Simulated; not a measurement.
# NiCl2: the cost of one run

Computed with an electronic-structure code (DFT PBEsol without U, plane waves, PAW, unless a step's input says otherwise).

**1. The starting structure**

The structure is monoclinic, space group C2/m (No. 12). Conventional cell: a = 6.081 Å, b = 3.544 Å, c = 6.130 Å, α = 90.00°, β = 109.40°, γ = 90.00°. Ni (site symmetry 2/m) has 6 Cl at 2.49 to 2.50 Å as nearest neighbours. Around Cl (site symmetry m) lie 3 Ni at 2.49 to 2.50 Å.

Cell or atoms stand a little off a more symmetric structure (R-3m at a tolerance of 0.3 Å), so results at this geometry aren't those of that ideal crystal.

Coordinates:

```cif
data_structure
_symmetry_space_group_name_H-M 'C2/m'
_symmetry_Int_Tables_number 12
_cell_length_a 6.0807
_cell_length_b 3.5435
_cell_length_c 6.1300
_cell_angle_alpha 90.000
_cell_angle_beta 109.403
_cell_angle_gamma 90.000
_cell_volume 124.58
loop_
_atom_site_label
_atom_site_type_symbol
_atom_site_symmetry_multiplicity
_atom_site_Wyckoff_symbol
_atom_site_fract_x
_atom_site_fract_y
_atom_site_fract_z
_atom_site_occupancy
Ni1 Ni 2 a 0.00000 0.00000 0.00000 1
Cl1 Cl 4 i 0.75000 0.50000 0.75000 1
```

An earlier series on this cell reached its lowest free state from «total moment held at first, then free, 1.00 μB per cell», perhaps among other starts.

**2. Spin-orbit coupling, direction held**

Input file input.yaml:

```yaml
crystal:
  lattice:
    - [3.04036229, -1.77176472, 0.0]
    - [3.04036229, 1.77176472, 0.0]
    - [-2.0364219, 0.0, 5.78185781]
  atoms:
    - { symbol: Ni, position: [0.0, 0.0, 0.0], spin: 2.0, spin_axis: [0.0, 0.0, 1.0] }
    - { symbol: Cl, position: [0.25, 0.25, 0.75] }
    - { symbol: Cl, position: [0.75, 0.75, 0.25] }
basis:
  ecutwfc: 420
  ecutrho_ratio: 4
kpoints:
  mp_grid: { grid: [6, 6, 4] }
hamiltonian:
  xc: pbesol
scf:
  occupations: { method: gaussian, width: 0.05 }
  lower_state_search: "off"
  max_iter: 150
output:
  forces: true
  stress: true
  eigenvalues: true
  populations: true
  hubbard: { sites: [{ site: 0, l: d }] }
magnetization:
  noncollinear: true
  spin_orbit: true
  spin_locking: { lock_directions: true }
```

The lock stays on to the end, so the result is a constrained state. This run includes spin–orbit coupling.

On the command line:

```bash
dft run input.yaml --threads 2 --pin off --max-ram 3072MiB --backend cpu --events-out ev --progress --plain --runs-dir out
```

Q: Estimate wall time and peak memory on 2 threads of Arm Neoverse V2, shared host.

About 31 s, with a peak of 0.59 GiB.
